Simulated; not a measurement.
# 4 CH3CH2OH in a periodic box: molecular dynamics, part 3 of 3

Purpose: to see how the packed molecules move, order and perhaps react. The start is relaxed first. Runs: 300 steps of 0.5 fs under a Langevin thermostat at 500 K; 400 steps of 0.5 fs at constant energy, with velocities drawn for 500 K. The molecules were packed at random to 0.789 g/cm³.

DFT PBE+D3(BJ), plane waves, PAW, scalar-relativistic, no spin polarisation. Earlier steps stand in the parts before.

**11. Frames from the trajectory**

Extended XYZ, with forces in eV/Å:

```xyz
36
Lattice="7.294 0.000 0.000 0.000 7.294 0.000 0.000 0.000 7.294" Properties=species:S:1:pos:R:3:forces:R:3 pbc="T T T" time_fs=66.5 T=547 dE=-0.2082
C     2.558    1.868    5.146   -1.002   -2.269   -0.085
C     2.774    2.918    6.250    1.423    0.150    0.266
O     1.766    3.927    6.241   -0.851   -1.139   -1.516
H     1.759    4.335    7.091    0.263    0.819    1.486
H     2.867    2.412    7.295   -0.011    0.794   -1.508
H     3.702    3.514    5.975   -0.123   -0.995    0.685
H     3.172    0.865    5.316   -0.986    1.758    0.171
H     1.409    1.496    5.231    2.502    0.969   -0.765
H     2.945    2.114    4.098   -1.016    0.231    1.119
C     7.378    7.025    6.550   -0.850   -3.440    0.023
C     6.046    6.473    5.943    2.164   -1.079    0.469
O     4.924    6.746    6.802    0.415    0.342   -0.184
H     4.274    7.102    6.190   -0.703    0.274    0.048
H     5.939    6.820    4.902   -0.440    0.061    0.240
H     6.213    5.380    5.962   -0.395    0.014   -0.507
H     8.252    6.849    5.934   -0.070    0.055   -0.605
H     7.214    8.026    6.701    0.098    2.710    0.965
H     7.612    6.387    7.444   -0.367    1.061   -0.203
C     5.920    3.561    3.195    1.660   -1.688    1.876
C     6.004    2.603    2.045    0.022   -0.005   -1.286
O     4.845    1.735    1.871    1.591   -1.125   -1.564
H     5.140    1.115    1.084   -1.017    1.281    1.821
H     6.042    3.319    1.173    0.310   -0.817   -0.020
H     6.985    1.985    2.083   -1.294    0.800   -0.015
H     6.983    3.905    3.251   -0.788    0.662    0.039
H     5.164    4.322    3.183   -0.340    0.605   -0.441
H     5.834    3.033    4.182   -0.216    0.086   -0.465
C     1.171    6.363    2.832   -1.587   -0.613   -0.153
C     2.462    6.598    2.220    1.869    0.060   -0.711
O     2.842    5.571    1.288    0.676   -0.001    0.089
H     3.719    5.836    0.903   -0.657   -0.239    0.117
H     2.486    7.555    1.693    0.042    0.311   -0.090
H     3.135    6.681    3.095    0.679    0.019   -0.440
H     0.852    7.368    3.057   -0.863    0.328    0.611
H     0.450    5.863    2.172   -0.089    0.279   -0.111
H     1.249    5.747    3.711   -0.050   -0.261    0.643
36
Lattice="7.294 0.000 0.000 0.000 7.294 0.000 0.000 0.000 7.294" Properties=species:S:1:pos:R:3:forces:R:3 pbc="T T T" time_fs=133.5 T=434 dE=0.3038
C     2.769    2.108    4.697    3.587    1.719    2.127
C     2.807    2.353    6.269    0.151   -0.463    0.471
O     2.021    3.492    6.626   -1.082   -0.095   -2.063
H     2.135    3.773    7.528    0.652    0.114    0.986
H     2.377    1.459    6.865    0.815    0.708   -0.918
H     3.812    2.598    6.630    0.296   -0.607   -0.076
H     3.679    1.576    4.270   -1.315   -0.591    0.915
H     1.830    1.714    4.567   -2.189   -0.889   -1.474
H     3.065    3.072    4.241   -1.395    0.030    0.034
C     7.251    7.239    6.374    1.034   -2.523    2.245
C     5.888    6.644    6.222    0.224   -0.052   -1.401
O     5.168    7.057    7.332   -1.990    0.011    1.074
H     4.193    6.930    7.173    0.874   -0.086    0.325
H     5.441    7.120    5.319    0.048   -0.387   -0.058
H     5.849    5.538    6.090    0.220    0.291    0.103
H     7.956    6.809    5.725    0.877   -0.575   -1.641
H     7.219    8.262    6.233    0.053    2.394   -0.078
H     7.792    6.957    7.356   -1.278    0.653   -0.906
C     5.308    3.461    3.141    0.998    1.553    3.043
C     5.936    2.701    2.077   -1.035   -3.809    2.265
O     4.882    1.942    1.480    1.099   -1.559   -1.068
H     5.274    1.230    0.829   -0.851    1.199    1.237
H     6.405    3.243    1.373    1.760    2.483   -2.688
H     6.753    2.103    2.599   -0.573   -0.138   -0.718
H     6.042    4.245    3.467   -0.520   -0.120   -0.046
H     4.398    3.924    2.865   -1.083    0.793   -0.690
H     5.034    2.932    4.105    0.727    0.007   -1.104
C     1.135    6.199    2.658    1.068   -0.173   -0.379
C     2.429    6.746    2.094    0.227   -1.670   -1.544
O     3.046    5.478    1.283   -2.517    2.362    0.597
H     3.936    5.500    1.585    1.704   -0.143    0.356
H     2.157    7.535    1.353    0.673   -0.336    0.236
H     3.244    7.083    2.754   -0.449   -0.049    0.040
H     0.626    6.854    3.337   -0.394    0.694    0.325
H     0.517    5.951    1.800   -0.491   -0.035   -0.087
H     1.349    5.280    3.168    0.074   -0.709    0.562
36
Lattice="7.294 0.000 0.000 0.000 7.294 0.000 0.000 0.000 7.294" Properties=species:S:1:pos:R:3:forces:R:3 pbc="T T T" time_fs=200.0 T=537 dE=-0.1589
C     2.300    2.245    4.640    5.057    0.592   -1.717
C     2.824    2.136    6.077   -0.104   -0.952   -1.138
O     2.205    3.012    6.963    0.296    2.253    0.668
H     2.714    3.885    7.014   -0.827   -1.391   -0.155
H     2.588    1.133    6.419   -0.067   -0.484    0.332
H     3.916    2.205    6.109    0.251    0.141   -0.092
H     2.571    1.418    3.896    0.105    0.643    1.249
H     1.314    2.351    4.537   -4.325    0.407    0.165
H     2.749    3.177    4.132   -0.485   -1.004    0.643
C     7.061    7.495    6.066    0.853   -2.872    2.247
C     5.815    6.641    6.253    0.325    0.121    1.228
O     5.382    6.961    7.575   -0.189    0.211    0.816
H     4.683    6.395    7.991    0.256   -0.227   -0.782
H     5.015    6.824    5.563   -0.671    0.623   -0.933
H     6.025    5.572    6.119    0.350   -0.249    0.226
H     7.492    7.337    5.128    0.885   -0.262   -1.715
H     6.944    8.509    6.231   -0.737    2.326    0.250
H     7.830    7.177    6.889   -1.126    0.280   -1.365
C     5.575    3.751    3.277    0.944   -1.435    0.664
C     5.981    3.021    2.008   -0.132   -0.107   -1.853
O     4.727    2.362    1.562    0.040    3.273    2.789
H     4.930    1.841    0.844    0.857   -2.463   -2.823
H     6.529    3.722    1.184   -1.613   -1.082    1.413
H     6.677    2.172    2.081    0.364    0.269    0.662
H     6.259    4.592    3.497   -0.116   -0.545    0.430
H     4.611    4.165    3.090   -0.910    0.597   -0.211
H     5.401    2.967    4.113    0.636    1.357   -0.875
C     1.239    5.836    2.573   -1.042    1.408    0.096
C     2.379    6.549    1.952    1.009   -1.387   -0.979
O     3.195    5.478    1.295    0.520    1.808   -0.591
H     3.004    4.634    1.690   -0.152   -0.826    0.615
H     2.154    7.257    1.092    0.122   -0.495    1.290
H     2.951    6.978    2.805    0.176    0.355   -0.844
H     0.504    6.576    2.801   -0.938    0.954    0.352
H     0.685    5.186    1.933   -0.059   -0.963   -0.667
H     1.468    5.440    3.538    0.449   -0.875    0.607
```

Reading of run 2. The temperature starts at 500 K and averages 508 K in the second half, where it ranges from 369 to 655 K. The total energy strays from its start by at most 0.23 meV/atom, 0.4 % of the mean kinetic energy, so a step of 0.5 fs is short enough over this time. Over the second half H atoms stand 1.2 Å (root mean square) from where they began, and the farthest move is 2.4 Å.

**12. Results**

The summary covers parts 1 to 3.

```
                                    quantity                                    value
                     relaxation of the start                  8 moves, 1.131 eV lower
                               run 1: length                      300 steps of 0.5 fs
     run 1: temperature, first and last step                            486 and 483 K
             run 1: temperature, second half            mean 499 K, from 395 to 607 K
        run 1: potential energy, second half  +57 meV/atom from this run's first step
run 1: mean square displacement, second half             H 0.630, C 0.304, O 0.092 Å²
                               run 2: length                      400 steps of 0.5 fs
     run 2: temperature, first and last step                            500 and 537 K
             run 2: temperature, second half            mean 508 K, from 369 to 655 K
        run 2: potential energy, second half   -1 meV/atom from this run's first step
   run 2: largest change of the total energy                            0.23 meV/atom
run 2: mean square displacement, second half                 H 1.5, O 1.2, C 0.589 Å²
```

Mean temperatures of the second halves: 499 K, 508 K. In the last run: over the second half H atoms stand 1.2 Å (root mean square) from where they began, and the farthest move is 2.4 Å. 200 fs on 36 atoms is far too short and small for converged averages. The nuclei move classically, without zero-point motion, which matters most for hydrogen. Accuracy level and mesh were kept low to afford the steps.

Wall times with 36 atoms in the input: PBE-D3(BJ) relaxation, 17 s; PBE-D3(BJ) dynamics run (2 runs), 7.3 to 8.7 min each. They ran on one thread of Intel Xeon Platinum 8488C (Sapphire Rapids). Launch command: `dft run input.yaml --threads 1 --pin off --max-ram 3072MiB --backend cpu --events-out ev --progress --plain --runs-dir out`. This isn't a like-for-like benchmark. The hosts were shared with other jobs. The program was a development build.
